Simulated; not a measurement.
# PtSe2 (1T monolayer type, one sheet): Wannier functions and tight-binding models

Aim: build maximally localised Wannier functions for PtSe2 (1T monolayer type, one sheet) from several sets of trial orbitals, and check spreads and centres, and how well the models interpolate the bands. The runs, in order: PBE, anion s p, 6×6×1; PBE, anion s p, 12×12×1; PBE, anion p, 6×6×1; PBE, metal d and anion p, 6×6×1; PBE, metal d and anion p, disentangled, 6×6×1; PBE, metal d, 6×6×1; r2SCAN, anion s p, 6×6×1; r2SCAN, metal d, 6×6×1; PBE with spin-orbit coupling, anion s p, 6×6×1; PBE with spin-orbit coupling, anion p, 6×6×1 (level, trial orbitals, Wannier mesh).

Program: an electronic-structure code. Level of theory: plane waves, PAW. These are calculated values, not measurements.

5 further runs of the same task are left out: 5 that didn't finish.

## 1. The system as given

It takes space group P-3m1 (No. 164, trigonal). Conventional cell: a = 3.703 Å, b = 3.703 Å, c = 30.062 Å, α = 90.00°, β = 90.00°, γ = 120.00°. Pt (site symmetry -3m) has 6 Se at 2.51 Å as nearest neighbours. Around Se (site symmetry 3m) lie 3 Pt at 2.51 Å.

As a file:

```
Pt Se
1.0
     3.70279    0.00000    0.00000
    -1.85139    3.20671    0.00000
     0.00000    0.00000   30.06206
Pt Se
1 2
Direct
  0.00000 0.00000 0.29938
  0.33333 0.66667 0.34324
  0.66667 0.33333 0.25553
```

The cell was relaxed beforehand with r2SCAN; those runs aren't shown. The cell holds one sheet and vacuum, and is periodic in the plane alone; ε, where given, is a mean over the whole height of the cell, so ε₂ and ε₁ − 1 scale inversely with that height and aren't the sheet's own values. Spin-orbit coupling, which matters for Pt, is in the runs so named alone.

## 2. PBE, anion s p, 6×6×1

Contents of input.yaml:

```yaml
crystal:
  lattice:
    - [3.7027862523, 0.0, 0.0]
    - [-1.8513931261, 3.2067069593, 0.0]
    - [0.0, 0.0, 30.0620632936]
  atoms:
    - { symbol: Pt, position: [0.0, 0.0, 0.2993806484] }
    - { symbol: Se, position: [0.3333333333, 0.6666666667, 0.3432360092] }
    - { symbol: Se, position: [0.6666666667, 0.3333333333, 0.2555252876] }
  periodic: [true, true, false]
kpoints:
  mp_grid: { grid: [6, 6, 1] }
  band_path:
    path:
      - [0, 0, 0]
      - [0.5, 0, 0]
      - [0.3333333333333, 0.3333333333333, 0]
      - [0, 0, 0]
    npoints: 10
hamiltonian:
  xc: pbe
scf:
  occupations: { method: fixed }
  n_extra_bands: 6
output:
  forces: false
  stress: false
  eigenvalues: true
  wannier:
    kmesh: [6, 6, 1]
    projections: [{ species: Se, l: s, shell: 4 }, { species: Se, l: p, shell: 4 }]
    minimise: true
    write_hr: true
    conv_tol: 1.0e-08
    max_iter: 3000
```

Launch:

```sh
$ dft run input.yaml --threads 4 --pin off --max-ram 5529MiB --backend cpu --events-out ev --progress --plain --runs-dir out
```

What it wrote:

```text
Warning: RAYON_NUM_THREADS=4 ignored (pool sized by the plan → 4); use --threads N
scf.n_extra_bands = 6 over 25 filled bands (N_el = 50.0): the run solves 31 bands
Engine: dft, aarch64-unknown-linux-gnu
Pseudopotentials: kind: paw
Pseudopotential: Pt, paw, valence charge 18, recommended cutoff 420 eV (normal), Pt.paw
Pseudopotential: Se, paw, valence charge 16, recommended cutoff 420 eV (normal), Se.paw
Functional definition: PBE
  parameter kappa = 0.804
  parameter beta = 0.06672455060314922
  exchange = pbe_x(kappa = kappa, mu = beta*pi^2/3)
  correlation = pbe_c(beta = beta)
Crystal: 3 atoms, lattice volume = 356.949 Å³
Basis set: ecut = 420 eV, 7025 PW (Γ)
Bands: 31, of which v1, the nominal top of the filled ones, is band 25 counted from 1 (24 counted from 0)
Symmetry: 12 space group operations
Space group: P-3m1 (ITA 164), of the structure as read, at distance tolerance 7.1e-5 Å
k-points: 7 of 36
Non-local potential: Pt, projectors of the file, l = 0: 3, l = 1: 2, l = 2: 2, l = 3: 1
Non-local potential: Se, projectors of the file, l = 0: 2, l = 1: 2, l = 2: 3, l = 3: 1
PAW form: soft (Blöchl's): semilocal exchange-correlation on the pseudo side does not see the compensation charge
PAW one-centre angular grid: Pt, 590 points (default); XC on 64 Gauss nodes
PAW one-centre angular grid: Se, 590 points (default); XC on 64 Gauss nodes
Initial density: superposition of atomic densities (neutral atoms: chi_scale 0, normalization atom), corrected by the library's trained network
Initial wavefunctions: pseudopotential atomic-orbital guess
Functional: x = pbe(κ = 0.804, μ = 0.2195149727645171), c = pbe(β = 0.06672455060314922)
SCF iter   1: F=—  HF=-23462.352364 eV  |F-HF|=—  |Δ(HF+E_count)|=         —  Δρ=1.43e-3  dr2=7.44e-3  ethr=1.77e-3  ⟨swp⟩=6.4  Hψ=902  notcnv=0  defer=28
preconditioner: auto → Resta (q_TF=auto, 1.966 Å⁻¹)  ε∞=1.9  [insulator: Δε(μ)=1.666 eV  Ē_g=9.910 eV  n_scr=24 (ndim 8)  ℏωp=9.2 eV  f_vac=0.791  ε∞_Penn≈1.9  vacuum switching on, ρ_ref=7.1e-3 e/Å³]
SCF iter   2: F=—  HF=-23462.345802 eV  |F-HF|=—  |Δ(HF+E_count)|=   6.56e-3  Δρ=9.27e-4  dr2=5.37e-3  ethr=1.49e-5  ⟨swp⟩=4.0  Hψ=622  notcnv=0  defer=28
SCF iter   3: F=—  HF=-23462.345054 eV  |F-HF|=—  |Δ(HF+E_count)|=   7.48e-4  Δρ=4.22e-4  dr2=4.11e-4  ethr=1.07e-5  ⟨swp⟩=2.7  Hψ=295  notcnv=0  defer=28
SCF iter   4: F=—  HF=-23462.345257 eV  |F-HF|=—  |Δ(HF+E_count)|=   2.03e-4  Δρ=8.77e-5  dr2=1.56e-5  ethr=8.23e-7  ⟨swp⟩=3.0  Hψ=367  notcnv=0  defer=28
SCF iter   5: F=—  HF=-23462.345375 eV  |F-HF|=—  |Δ(HF+E_count)|=   1.19e-4  Δρ=2.54e-5  dr2=1.34e-6  ethr=3.12e-8  ⟨swp⟩=3.9  Hψ=473  notcnv=0  defer=28
SCF iter   6: F=—  HF=-23462.345377 eV  |F-HF|=—  |Δ(HF+E_count)|=   2.31e-6  Δρ=5.13e-6  dr2=2.21e-7  ethr=2.68e-9  ⟨swp⟩=3.9  Hψ=503  notcnv=0  defer=28
SCF iter   7: F=-23462.345378 eV  HF=-23462.345378 eV  |F-HF|=2.10e-8  |Δ(HF+E_count)|=   1.19e-7  Δρ=1.34e-6  dr2=9.48e-9  ethr=2.00e-10  ⟨swp⟩=19.7  Hψ=1274  notcnv=0
SCF 1 converged in 7 iterations: F = -23462.345378 eV  dr2 = 9.48e-9
NSCF: frozen V_eff on 31 k-points
NSCF: frozen V_eff on 10 k-points
the Wannier pass solved 10 of the 36 points of its mesh, and has the states at the others by symmetry: states obtained by the crystal's operations at points that were solved too leave a residual of 3.75e-13 eV (read by the count's bands and the next), within 6.67e-6 eV
NSCF: frozen V_eff on 10 k-points
the Wannier pass solved 10 of the 36 points of its mesh, and has the states at the others by symmetry: states obtained by the crystal's operations at points that were solved too leave a residual of 4.34e-13 eV (read by the count's bands and the next), within 6.67e-6 eV
SCF converged after 7 iterations
Free energy (F): -23462.345378 eV
Harris-Foulkes:  -23462.345378 eV  (|F-HF|=2.10e-8)
Internal energy: -23462.345378 eV  (E = F + TS)
E sigma→0 (E₀):  -23462.345378 eV
Fermi energy:    -5.666704 eV
--- Per-component energies (eV) ---
  E_band       = -1847.937922
  E_kinetic    = 873.768915
  E_local      = -124508.269049  (includes V_loc(G=0)·N_el)
  E_nonlocal   = -991.007140
  E_hartree    = 61564.690305
  E_xc         = -469.988416
  E_vxc        = -498.891703  (∫ρ·V_xc dr)
  E_paw        = -13277.670798  (= ΣΔE_a)
  E_vpaw       = 147.099113  (= ΣTr[D̂ρ^β])
  E_aug_tail   = -0.000980  (compensation charges beyond the density's cutoff)
  E_ewald      = 53346.131785
  E_smearing   = -0.000000  (= −TS)
  E_closure    = -0.000000  (closes the sum)
  Σ components = -23462.345378   (vs F -23462.345378, Δ=0.00e0)
--- Band table (eV; the first three rows and the last of 7) ---
  k-point 0: bands = ["-104.1446", "-58.3703", "-58.3703", "-58.3170", "-53.0388", "-53.0388", "-53.0371", "-53.0371", "-53.0037", "-53.0037", "-53.0008", "-53.0008", "-52.9888", "-52.9883", "-19.7487", "-17.9487", "-10.8432", "-10.8018", "-10.8018", "-8.5654", "-8.5654", "-6.9588", "-6.3307", "-5.6667", "-5.6667", "-2.6708", "-2.6708", "-1.1343 (-1.1344°)", "-0.4555 (-0.4583°)", "-0.0704", "0.2149"]
  k-point 1: bands = ["-104.1446", "-58.3730", "-58.3710", "-58.3168", "-53.0386", "-53.0385", "-53.0375", "-53.0371", "-53.0034", "-53.0031", "-53.0014", "-53.0009", "-52.9887", "-52.9883", "-19.4537", "-17.9663", "-10.8410", "-10.6359", "-10.5496", "-9.0558", "-8.7330", "-7.6574", "-5.9414", "-5.8639", "-5.7345", "-4.0134", "-2.9961", "-0.3403 (-0.3409°)", "-0.0406 (-0.0440°)", "0.6574", "0.7995"]
  k-point 2: bands = ["-104.1445", "-58.3784", "-58.3725", "-58.3164", "-53.0384", "-53.0381", "-53.0378", "-53.0371", "-53.0028", "-53.0027", "-53.0020", "-53.0013", "-52.9884", "-52.9883", "-18.7452", "-18.0144", "-11.1025", "-10.3976", "-10.2965", "-9.5865", "-8.6492", "-7.9941", "-7.0729", "-6.5082", "-6.2761", "-3.8553", "-3.0474", "-0.6730", "0.8404 (0.8401°)", "1.0835", "1.5320"]
  k-point 6: bands = ["-104.1444", "-58.3780", "-58.3780", "-58.3162", "-53.0384", "-53.0380", "-53.0380", "-53.0368", "-53.0039", "-53.0019", "-53.0019", "-53.0011", "-52.9882", "-52.9882", "-18.0628", "-18.0628", "-10.9796", "-10.6094", "-10.6094", "-9.1568", "-9.1568", "-8.2222", "-7.9798", "-6.6513", "-6.6513", "-3.8696", "-3.8696", "0.4236", "2.4707", "2.4707", "3.1278"]
  ° read free of the cell's end (the report's vacuum.weakly_bound_levels)
Wannier search: line search 1 of at most 3000: gauge-dependent spread (as the search counts it) 4.3624354 Å², largest recent change 2.3e-1 Å² and fall left 1.2e-3 Å² against conv_tol 1.0e-8 Å², 0 stops escaped
```

Run time: 10 s. Hardware: 4 threads of Arm Neoverse V1, shared host; peak memory 0.64 GiB.

wannier.win names the bands that the functions span: 15-16, combinations of 17-27 (counted from 1; 25 are filled). Combinations are drawn from entangled bands, so such a model needn't follow any one band.

The head of wannier.spreads.toml:

```toml
omega_i_ang2 = 14.864554481896505
omega_d_ang2 = 0.020255799110944682
omega_od_ang2 = 2.011380552098512
omega_total_ang2 = 16.896190833105962
least_projectability = 0.7923575278415247
b_vectors_match_mmn = true
n_iter = 33
converged = true
rejected_fitted_steps = 0
```

The functions (centres in Å, on-site energies from the top of the filled bands):

| n | x | y | z | spread (Å²) | on-site (eV) | nearest atoms | distance (Å) |
| --- | --- | --- | --- | --- | --- | --- | --- |
| 1 | 0.000 | 2.138 | 10.777 | 2.070 | -4.196 | Se2 | 0.46 |
| 2 | 1.851 | 1.069 | 7.223 | 2.070 | -4.196 | Se3 | 0.46 |
| 3 | -0.481 | 2.416 | 10.027 | 2.126 | -5.007 | Se2 | 0.63 |
| 4 | 0.481 | 2.416 | 10.027 | 2.126 | -5.007 | Se2 | 0.63 |
| 5 | 0.000 | 1.582 | 10.027 | 2.126 | -5.007 | Se2 | 0.63 |
| 6 | 2.333 | 0.791 | 7.973 | 2.126 | -5.007 | Se3 | 0.63 |
| 7 | 1.370 | 0.791 | 7.973 | 2.126 | -5.007 | Se3 | 0.63 |
| 8 | 1.851 | 1.625 | 7.973 | 2.126 | -5.007 | Se3 | 0.63 |

The largest hoppings ⟨m, 0|H|n, R⟩, one of each Hermitian pair (signs follow the phases of the functions):

| m | n | R | distance (Å) | t (eV) |
| --- | --- | --- | --- | --- |
| 3 | 5 | 0 0 0 | 0.96 | -2.679 |
| 7 | 8 | 0 0 0 | 0.96 | 2.679 |
| 6 | 8 | 0 0 0 | 0.96 | -2.679 |
| 3 | 4 | 0 0 0 | 0.96 | 2.679 |
| 6 | 7 | 0 0 0 | 0.96 | 2.679 |
| 4 | 5 | 0 0 0 | 0.96 | 2.679 |
| 1 | 3 | 0 0 0 | 0.93 | 2.521 |
| 2 | 8 | 0 0 0 | 0.93 | -2.521 |
| 1 | 5 | 0 0 0 | 0.93 | 2.521 |
| 2 | 6 | 0 0 0 | 0.93 | -2.521 |
| 2 | 7 | 0 0 0 | 0.93 | 2.521 |
| 1 | 4 | 0 0 0 | 0.93 | -2.521 |
| 8 | 3 | 1 0 0 | 2.59 | 0.656 |
| 5 | 7 | 0 0 0 | 2.59 | -0.656 |

Interpolated bands at the corners of the path, eV from the top of the filled bands:

| point | e1 | e2 | e3 | e4 | e5 | e6 | e7 | e8 |
| --- | --- | --- | --- | --- | --- | --- | --- | --- |
| Γ | -14.09 | -12.29 | -4.95 | -0.67 | -0.03 | -0.03 | 0.00 | 0.00 |
| M | -12.62 | -12.40 | -6.16 | -3.84 | -1.82 | -1.47 | -0.24 | 0.11 |
| K | -12.40 | -12.40 | -5.32 | -4.19 | -4.19 | -2.32 | -0.72 | -0.72 |
| Γ | -14.09 | -12.29 | -4.95 | -0.67 | -0.03 | -0.03 | 0.00 | 0.00 |

Along the path each interpolated band stays within 0.01, 0.01, 0.44, 0.69, 0.77, 0.51, 1.23, 1.58 eV of the nearest computed level, from the lowest band up.

Misses of an eV or more mean that the model does not follow those bands.

## 3. PBE, anion s p, 12×12×1

input.yaml, as its differences from that of step 2:

```diff
@@ -29,3 +29,3 @@
   wannier:
-    kmesh: [6, 6, 1]
+    kmesh: [12, 12, 1]
     projections: [{ species: Se, l: s, shell: 4 }, { species: Se, l: p, shell: 4 }]
@@ -35 +35,5 @@
     max_iter: 3000
+  write_density: true
+  write_potential: true
+  elf: true
+  volumetric_format: npy
```

Launch:

```sh
$ dft run input.yaml --threads 4 --pin off --max-ram 5529MiB --backend cpu --events-out ev --progress --plain --runs-dir out
```

What it wrote, cut to the lines that bear on the results:

```text
Warning: RAYON_NUM_THREADS=4 ignored (pool sized by the plan → 4); use --threads N
scf.n_extra_bands = 6 over 25 filled bands (N_el = 50.0): the run solves 31 bands
[...]
[... 4 set-up lines as earlier in the session ...]
[...]
Crystal: 3 atoms, lattice volume = 356.949 Å³
Basis set: ecut = 420 eV, 7025 PW (Γ)
Bands: 31, of which v1, the nominal top of the filled ones, is band 25 counted from 1 (24 counted from 0)
[...]
WARN: The output density's exchange-correlation potential varies sharply where the density is thin. Do not read a vacuum level from v_tot or v_xc, or from such a field of the output density. On a cell that repeats whose density bears no net charge and no dipole along the vacuum's axis use [...]
SCF converged after 7 iterations
Free energy (F): -23462.345378 eV
[...]
E sigma→0 (E₀):  -23462.345378 eV
Fermi energy:    -5.666704 eV
[...]
--- Band table (eV; the first three rows and the last of 7) ---
[...]
  ° read free of the cell's end (the report's vacuum.weakly_bound_levels)
Wannier search: line search 1 of at most 3000: gauge-dependent spread (as the search counts it) 4.5462761 Å², largest recent change 3.5e-1 Å² and fall left 1.4e-3 Å² against conv_tol 1.0e-8 Å², 0 stops escaped
```

It took 19 s on 4 threads of Arm Neoverse V1, shared host; peak memory 0.97 GiB.

wannier.win names the bands that the functions span: 15-16, combinations of 17-27 (counted from 1; 25 are filled). Combinations are drawn from entangled bands, so such a model needn't follow any one band.

The head of wannier.spreads.toml:

```toml
omega_i_ang2 = 21.113837001177103
omega_d_ang2 = 0.02024632267565339
omega_od_ang2 = 1.9807920690718583
omega_total_ang2 = 23.114875392924613
least_projectability = 0.7923575278807709
b_vectors_match_mmn = true
n_iter = 32
converged = true
rejected_fitted_steps = 1
```

The functions (centres in Å, on-site energies from the top of the filled bands):

| n | x | y | z | spread (Å²) | on-site (eV) | nearest atoms | distance (Å) |
| --- | --- | --- | --- | --- | --- | --- | --- |
| 1 | 0.000 | 2.138 | 10.778 | 2.600 | -4.210 | Se2 | 0.46 |
| 2 | 1.851 | 1.069 | 7.222 | 2.600 | -4.210 | Se3 | 0.46 |
| 3 | 0.492 | 2.422 | 10.022 | 2.986 | -5.021 | Se2 | 0.64 |
| 4 | -0.492 | 2.422 | 10.022 | 2.986 | -5.021 | Se2 | 0.64 |
| 5 | 0.000 | 1.570 | 10.022 | 2.986 | -5.021 | Se2 | 0.64 |
| 6 | 1.360 | 0.785 | 7.978 | 2.986 | -5.021 | Se3 | 0.64 |
| 7 | 2.343 | 0.785 | 7.978 | 2.986 | -5.021 | Se3 | 0.64 |
| 8 | 1.851 | 1.637 | 7.978 | 2.986 | -5.021 | Se3 | 0.64 |

Along the path each interpolated band stays within 0.00, 0.00, 0.56, 0.69, 0.76, 0.48, 1.23, 1.58 eV of the nearest computed level, from the lowest band up.

Misses of an eV or more mean that the model does not follow those bands.

(Part 1 of 4 ends here.)
